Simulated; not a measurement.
**RbAuBr3 (Pm-3m): comparison of functionals at one structure in Python**

The task is a comparison of functionals at one structure, for RbAuBr3 (Pm-3m).

All numbers are computed with an electronic-structure code through its Python package. The levels of theory stand in the script.

## (1) Starting point

The structure is cubic, space group Pm-3m (No. 221). Conventional cell: a = 5.437 Å, b = 5.437 Å, c = 5.437 Å, α = 90.00°, β = 90.00°, γ = 90.00°. Rb (site symmetry m-3m) is surrounded by 12 Br at 3.84 Å. Au (site symmetry m-3m) has 6 Br at 2.72 Å as nearest neighbours. Around Br (site symmetry 4/mmm) lie 2 Au at 2.72 Å and 4 Rb at 3.84 Å.

No structure file is read: the coordinates are typed or built in the script.

## (2) The code

Contents of run_xc.py:

```python
"""One structure of RbAuBr3 under several functionals."""

import dft as az

rbaubr3 = (
    az.Lattice.of((5.43699, 0.0, 0.0), (0.0, 5.43699, 0.0), (0.0, 0.0, 5.43699))
    .atom("Rb", (0.5, 0.5, 0.5))
    .atom("Au", (0.0, 0.0, 0.0))
    .atom("Br", (0.5, 0.0, 0.0))
    .atom("Br", (0.0, 0.0, 0.5))
    .atom("Br", (0.0, 0.5, 0.0))
)

base = rbaubr3.calculation()
base = base.occupations("fermi_dirac", width=0.1)
base = base.kpoints(mesh=(5, 5, 5))
base = base.basis(450).scf(tolerance=1e-08)
base = base.stress()

rows = []
for value in ["blyp", "pbesol", "lda"]:
    summary = base.functional(value).run(threads=1).report
    rows.append((value, summary["free_energy_ev"] / len(summary["lattice"]["sites"]), summary["n_iterations"], sum(summary["stress_gpa"][i][i] for i in range(3)) / 3, summary["n_kpoints"]))

print("  functional   F/atom (eV)    iterations       P (GPa)      k-points")
for row in rows:
    print(f"{str(row[0]):>12s}  {row[1]:12.5f}  {row[2]:12d}  {row[3]:12.3f}  {row[4]:12d}")
```

## (3) The calls as engine input

The package turns the script's settings into the engine's input (first run):

```yaml
crystal:
  lattice:
    - [5.43699, 0.0, 0.0]
    - [0.0, 5.43699, 0.0]
    - [0.0, 0.0, 5.43699]
  atoms:
    - { symbol: Rb, position: [0.5, 0.5, 0.5] }
    - { symbol: Au, position: [0.0, 0.0, 0.0] }
    - { symbol: Br, position: [0.5, 0.0, 0.0] }
    - { symbol: Br, position: [0.0, 0.0, 0.5] }
    - { symbol: Br, position: [0.0, 0.5, 0.0] }
basis:
  ecutwfc: 450.0
kpoints:
  mp_grid:
    grid: [5, 5, 5]
hamiltonian:
  xc: blyp
scf:
  convergence:
    dr2_threshold: 1.0e-08
  occupations:
    method: fermi_dirac
    width: 0.1
output:
  stress: true
```

## (4) Running it

Launch:

```sh
> python run_xc.py
```

The log of the run:

```text
DeckWarning: output.stress: scf.convergence.dr2_threshold = 1e-8 eV is looser than the 5e-10 eV advised for a printed stress (1e-10 eV for each atom of the cell: 5). What an SCF threshold leaves in a stress goes as its square root, and in the free energy as the threshold itself, and one threshold admits the most on a small cell: of the crystals measured, under no hybrid functional and no lock of the moments, on runs that ended without the residual-converged pass, on stresses that held no estimate of that error, the worst erred by over 100 MPa in a component at 1e-7 eV an atom and by under 5 at 1e-10. Set scf.convergence.dr2_threshold to 5e-10 eV or tighter. The threshold is an SCF's pass [...]
  functional   F/atom (eV)    iterations       P (GPa)      k-points
        blyp   -4968.85892             7         2.103            10
      pbesol   -4887.50691             6        -2.343            10
         lda   -4824.23179             7        -3.919            10
```

(Warnings from the package without file and line, shortened.)

Wall time 10 s (1 thread of Arm Neoverse V1, shared host); peak memory 0.46 GiB.

## (5) Inputs of later runs

The engine's inputs for the other runs:

Run 2, against run 1:

```diff
@@ -18 +18 @@
-  xc: blyp
+  xc: pbesol
```

Run 3, against run 1:

```diff
@@ -18 +18 @@
-  xc: blyp
+  xc: lda
```

Lines on the test bed's own set-up are left out of the output.

## (6) The runs side by side

From the records of these 3 runs:

| run | functional | energy (eV/atom) | pressure (GPa) | SCF cycles | CPU time (s) |
| --- | --- | --- | --- | --- | --- |
| 1 | blyp | -4968.8589 | 2.10 | 7 | 3.2 |
| 2 | pbesol | -4887.5069 | -2.34 | 6 | 2.8 |
| 3 | lda | -4824.2318 | -3.92 | 7 | 2.9 |

Energies are free energies F = E - TS of the smeared occupations. Totals hang on method, basis and potentials, so only like runs compare.

## (7) Outcome

| quantity | value |
| --- | --- |
| runs compared | 3 |
| pressure at this cell | -3.9 (lda) to 2.1 GPa (blyp) |

What this shows: From lowest to highest: LDA (-3.9 GPa), PBEsol (-2.3 GPa) and BLYP (2.1 GPa). At a fixed cell a lower pressure usually means a smaller equilibrium volume, so LDA prefers the smallest cell and BLYP the largest. The cell holds an odd number of electrons and is run without spin, so a magnetic state may lie lower. The mesh is modest for a metal, so energies can be off by several to tens of meV an atom and pressures by half a GPa or more; differences at equal mesh fare better. Pressure is positive in compression. Spin-orbit coupling, which matters for elements this heavy, is left out. The structure comes from a database of computed cells and needn't be a stable or known phase. Total energies of different functionals can't be compared; pressures, moments and gaps at this one structure can.
